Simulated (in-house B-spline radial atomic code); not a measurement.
# Fl¹⁰⁶⁺: excited configurations in jj coupling

Aim: the energies of several excited configurations of Fl¹⁰⁶⁺ above a reference configuration, each from its own self-consistent run.

The numbers are computed with in-house B-spline radial atomic code version 1 (Dirac-Hartree-Fock, average of configuration, Fermi nucleus, basis-set limit), except any that are marked as measured or tabulated.

**1. What is computed**

* element: flerovium (Z = 114)
* charge: +106
* electrons: 8
* configuration: 1s2 2s2 2p-2 2p+2
* Hamiltonian: Dirac-Coulomb
* nucleus: Fermi, rms radius 6.104 fm

In configurations, a minus sign after the shell means j = l − 1/2 and a plus sign j = l + 1/2; the count of electrons follows.

The configuration is taken from the isoelectronic series, and need not be the lowest at this charge.

Input settings:

```ini
Z = 114
electrons = 8.0
configuration = 1s2 2s2 2p-2 2p+2
hamiltonian = dirac
method = hf
spin_polarised = False
nucleus = fermi
rms_radius = 6.103572572549927
mass_number = 290
atomic_mass = 290.191875
speed_of_light = 137.035999084
```

This reference run was done before. Its total energy is -27889.253147 hartree, and its levels are (the highest eight at most):

```
orbital  occupation  energy (eV)  <r> (bohr)
  1s1/2           2    -216549.3    0.009466
  2s1/2           2     -54885.1     0.03821
  2p1/2           2     -54231.9     0.02938
  2p3/2           2     -41691.0     0.04247
```

**2. Run with 1s2 2s2 2p+3 5g-1**

Settings: those of step 1 with these lines changed.

```diff
@@ -2,3 +2,3 @@
 electrons = 8.0
-configuration = 1s2 2s2 2p-2 2p+2
+configuration = 1s2 2s2 2p+3 5g-1
 hamiltonian = dirac
```

Main fields of the result record, rounded:

```text
status: converged
iterations: 7
energy [hartree]: {"total": -25663.0964353, "kinetic": 41249.3077929, "nuclear": -67567.6344745, "coulomb": 836.453704065, "exact_exchange": -181.223457718}
breit [hartree]: {"gaunt": 44.03109, "retardation": -3.029491, "frequency_dependence": -1.810441}
qed [hartree]: {"uehling": -31.72653, "wichmann_kroll": 1.998435}
recoil [hartree]: 0.04204429
orbitals [hartree, bohr; first row names the columns]:
  - ["name", "occ", "eps", "<r>"]
  - ["1s1/2", 2.0, -8013.967, 0.0094479]
  - ["2s1/2", 2.0, -2041.9024, 0.037994]
  - ["2p3/2", 3.0, -1554.7648, 0.04213]
  - ["5g7/2", 1.0, -231.83299, 0.25146]
sum_r [bohr^k]: {"-1": 593.6719, "1": 0.4727394, "2": 0.07945097}
energy_minus_base [hartree]: 2226.15671
```

Run time: 0.22 s. Hardware: 1 thread, shared host.

energy_minus_base is the energy less that of the reference run.

**3. Run with 1s2 2s1 2p+4 6s1**

Settings: those of step 2 with these lines changed.

```diff
@@ -2,3 +2,3 @@
 electrons = 8.0
-configuration = 1s2 2s2 2p+3 5g-1
+configuration = 1s2 2s1 2p+4 6s1
 hamiltonian = dirac
```

From the record:

```text
status: converged
iterations: 13
energy [hartree]: {"total": -25126.946802, "kinetic": 39101.3075912, "nuclear": -64862.9602145, "coulomb": 806.56435618, "exact_exchange": -171.858534901}
breit [hartree]: {"gaunt": 43.47499, "retardation": -3.239248, "frequency_dependence": -2.513151}
qed [hartree]: {"uehling": -29.13085, "wichmann_kroll": 1.848509}
recoil [hartree]: 0.0391113
orbitals [hartree, bohr; first row names the columns]:
  - ["name", "occ", "eps", "<r>"]
  - ["1s1/2", 2.0, -8019.9296, 0.0094505]
  - ["2s1/2", 1.0, -2043.0466, 0.038589]
  - ["2p3/2", 4.0, -1555.4985, 0.042125]
  - ["6s1/2", 1.0, -187.34105, 0.43503]
sum_r [bohr^k]: {"-1": 569.8597, "1": 0.6610243, "2": 0.2237253}
energy_minus_base [hartree]: 2762.30634
```

Wall time 0.27 s (1 thread, shared host).

**4. Configuration 1s2 2s1 2p-2 2p+2 4f+1**

Settings: those of step 3 with these lines changed.

```diff
@@ -2,3 +2,3 @@
 electrons = 8.0
-configuration = 1s2 2s1 2p+4 6s1
+configuration = 1s2 2s1 2p-2 2p+2 4f+1
 hamiltonian = dirac
```

From the record:

```text
status: converged
iterations: 7
energy [hartree]: {"total": -26233.7510496, "kinetic": 43618.843235, "nuclear": -70609.208773, "coulomb": 924.995891324, "exact_exchange": -168.381402851}
breit [hartree]: {"gaunt": 51.68064, "retardation": -3.136364, "frequency_dependence": -0.9568666}
qed [hartree]: {"uehling": -30.68111, "wichmann_kroll": 1.969098}
recoil [hartree]: 0.03167224
orbitals [hartree, bohr; first row names the columns]:
  - ["name", "occ", "eps", "<r>"]
  - ["1s1/2", 2.0, -7984.4729, 0.0094658]
  - ["2s1/2", 1.0, -2034.1487, 0.038079]
  - ["2p1/2", 2.0, -2010.8619, 0.029253]
  - ["2p3/2", 2.0, -1545.4748, 0.042291]
  - ["4f7/2", 1.0, -361.36864, 0.16524]
sum_r [bohr^k]: {"-1": 620.3011, "1": 0.365335, "2": 0.03906379}
energy_minus_base [hartree]: 1655.5021
```

Run time: 0.26 s. Hardware: 1 thread, shared host.

**5. Run with 1s2 2s2 2p-2 2p+1 5p-1**

Settings: those of step 4 with these lines changed.

```diff
@@ -2,3 +2,3 @@
 electrons = 8.0
-configuration = 1s2 2s1 2p-2 2p+2 4f+1
+configuration = 1s2 2s2 2p-2 2p+1 5p-1
 hamiltonian = dirac
```

From the record:

```text
status: converged
iterations: 7
energy [hartree]: {"total": -26626.2209092, "kinetic": 45770.39931, "nuclear": -73155.4224466, "coulomb": 950.791619775, "exact_exchange": -191.989392393}
breit [hartree]: {"gaunt": 53.5266, "retardation": -2.934892, "frequency_dependence": -0.2467932}
qed [hartree]: {"uehling": -33.38629, "wichmann_kroll": 2.126221}
recoil [hartree]: 0.03392861
orbitals [hartree, bohr; first row names the columns]:
  - ["name", "occ", "eps", "<r>"]
  - ["1s1/2", 2.0, -7980.825, 0.0094638]
  - ["2s1/2", 2.0, -2032.3453, 0.038122]
  - ["2p1/2", 2.0, -2011.9828, 0.029289]
  - ["2p3/2", 1.0, -1548.1002, 0.042307]
  - ["5p1/2", 1.0, -269.01227, 0.28694]
sum_r [bohr^k]: {"-1": 642.7264, "1": 0.4829967, "2": 0.1017621}
energy_minus_base [hartree]: 1263.03224
```

It took 0.21 s on 1 thread, shared host.

**6. Run with 1s2 2s2 2p+3 6p-1**

Settings: those of step 5 with these lines changed.

```diff
@@ -2,3 +2,3 @@
 electrons = 8.0
-configuration = 1s2 2s2 2p-2 2p+1 5p-1
+configuration = 1s2 2s2 2p+3 6p-1
 hamiltonian = dirac
```

From the record:

```text
status: converged
iterations: 7
energy [hartree]: {"total": -25613.6554387, "kinetic": 41261.7873769, "nuclear": -67523.6632876, "coulomb": 829.547946533, "exact_exchange": -181.327474473}
breit [hartree]: {"gaunt": 44.23379, "retardation": -3.049425, "frequency_dependence": -1.799475}
qed [hartree]: {"uehling": -31.75668, "wichmann_kroll": 2.000727}
recoil [hartree]: 0.04173027
orbitals [hartree, bohr; first row names the columns]:
  - ["name", "occ", "eps", "<r>"]
  - ["1s1/2", 2.0, -8014.6461, 0.0094482]
  - ["2s1/2", 2.0, -2043.0076, 0.037998]
  - ["2p3/2", 3.0, -1555.9118, 0.042136]
  - ["6p1/2", 1.0, -182.39209, 0.42857]
sum_r [bohr^k]: {"-1": 593.2869, "1": 0.6498692, "2": 0.2173796}
energy_minus_base [hartree]: 2275.59771
```

It took 0.21 s on 1 thread, shared host.

**7. 1s2 2s2 2p+4**

Settings: those of step 6 with these lines changed.

```diff
@@ -2,3 +2,3 @@
 electrons = 8.0
-configuration = 1s2 2s2 2p+3 6p-1
+configuration = 1s2 2s2 2p+4
 hamiltonian = dirac
```

From the record:

```text
status: converged
iterations: 7
energy [hartree]: {"total": -26969.5890228, "kinetic": 42671.4591286, "nuclear": -70425.0220033, "coulomb": 994.010752387, "exact_exchange": -210.036900506}
breit [hartree]: {"gaunt": 48.41377, "retardation": -3.723005, "frequency_dependence": -2.431415}
qed [hartree]: {"uehling": -31.7067, "wichmann_kroll": 1.998702}
recoil [hartree]: 0.04242194
orbitals [hartree, bohr; first row names the columns]:
  - ["name", "occ", "eps", "<r>"]
  - ["1s1/2", 2.0, -7989.8804, 0.009451]
  - ["2s1/2", 2.0, -2026.1004, 0.038093]
  - ["2p3/2", 4.0, -1538.4134, 0.042304]
sum_r [bohr^k]: {"-1": 618.7355, "1": 0.264304, "2": 0.01256336}
energy_minus_base [hartree]: 919.664124
```

Run time: 0.13 s. Hardware: 1 thread, shared host.

Radial density 4πr²n(r) and radial functions P(r) = rR(r):

```
r (bohr)    4πr²n    2s1/2   2p3/2
0.000638    47.82   1.8425  0.0212
0.000849    63.96   2.1048  0.0353
 0.00113    83.66   2.3714  0.0584
 0.00151    106.9   2.6268  0.0968
 0.00201    131.8   2.8351  0.1583
 0.00267    155.5   2.9546  0.2558
 0.00356    174.2   2.9251  0.4106
 0.00474    181.6   2.6677  0.6471
 0.00632    173.3   2.0917  0.9999
 0.00842    149.5   1.1289  1.4991
  0.0112    120.3  -0.2242  2.1586
  0.0149    103.0  -1.8642  2.9554
  0.0199    111.2  -3.5244  3.7943
  0.0265    134.9  -4.7056  4.4391
  0.0353    140.3  -4.9644  4.6086
  0.0470    105.0  -4.1441  4.0827
  0.0626    50.15  -2.6329  2.9287
  0.0834    13.43  -1.1883  1.5854
   0.111    1.715  -0.3467  0.5924
   0.148  0.08077  -0.0561  0.1333
```

Clear maxima of the radial density (full grid of the record): 0.0047, 0.031 bohr.

**8. Run with 1s2 2s2 2p-1 2p+3**

Settings: those of step 7 with these lines changed.

```diff
@@ -2,3 +2,3 @@
 electrons = 8.0
-configuration = 1s2 2s2 2p+4
+configuration = 1s2 2s2 2p-1 2p+3
 hamiltonian = dirac
```

From the record:

```text
status: converged
iterations: 7
energy [hartree]: {"total": -27431.665427, "kinetic": 44858.403265, "nuclear": -73124.513758, "coulomb": 1023.67076785, "exact_exchange": -189.225701788}
breit [hartree]: {"gaunt": 51.44476, "retardation": -3.655304, "frequency_dependence": -1.654917}
qed [hartree]: {"uehling": -32.51196, "wichmann_kroll": 2.060704}
recoil [hartree]: 0.03852384
orbitals [hartree, bohr; first row names the columns]:
  - ["name", "occ", "eps", "<r>"]
  - ["1s1/2", 2.0, -7973.8886, 0.0094587]
  - ["2s1/2", 2.0, -2021.5286, 0.038154]
  - ["2p1/2", 1.0, -2000.6212, 0.029291]
  - ["2p3/2", 3.0, -1535.2549, 0.042388]
sum_r [bohr^k]: {"-1": 642.4341, "1": 0.2516805, "2": 0.0115558}
energy_minus_base [hartree]: 457.58772
```

Run time: 0.18 s. Hardware: 1 thread, shared host.

**9. The excitation energies**

| net move | configuration | energy above the reference (eV) | largest <r> (bohr) |
| --- | --- | --- | --- |
| 2p1/2 → 2p3/2 | 1s2 2s2 2p-1 2p+3 | 12451.6 | 0.0424 |
| 2×2p1/2 → 2×2p3/2 | 1s2 2s2 2p+4 | 25025.3 | 0.0423 |
| 2p3/2 → 5p1/2 | 1s2 2s2 2p-2 2p+1 5p-1 | 34368.9 | 0.287 |
| 2s → 4f7/2 | 1s2 2s1 2p-2 2p+2 4f+1 | 45048.5 | 0.165 |
| 2×2p1/2 → 2p3/2, 5g7/2 | 1s2 2s2 2p+3 5g-1 | 60576.8 | 0.251 |
| 2×2p1/2 → 2p3/2, 6p1/2 | 1s2 2s2 2p+3 6p-1 | 61922.2 | 0.429 |
| 2×2p1/2, 2s → 2×2p3/2, 6s | 1s2 2s1 2p+4 6s1 | 75166.2 | 0.435 |

The lowest of them is 2p1/2 → 2p3/2 at 12451.6 eV and the highest 2×2p1/2, 2s → 2×2p3/2, 6s at 75166.2 eV. Koopmans' estimate of the ionisation threshold is 41691.0 eV; 4 configurations exceed it by over 2 % and could autoionise. Two partly filled shells share a symmetry and can mix in the average, which may lower the energy, for: 2×2p1/2, 2s → 2×2p3/2, 6s. These are averages over configurations, without correlation, not spectroscopic levels.
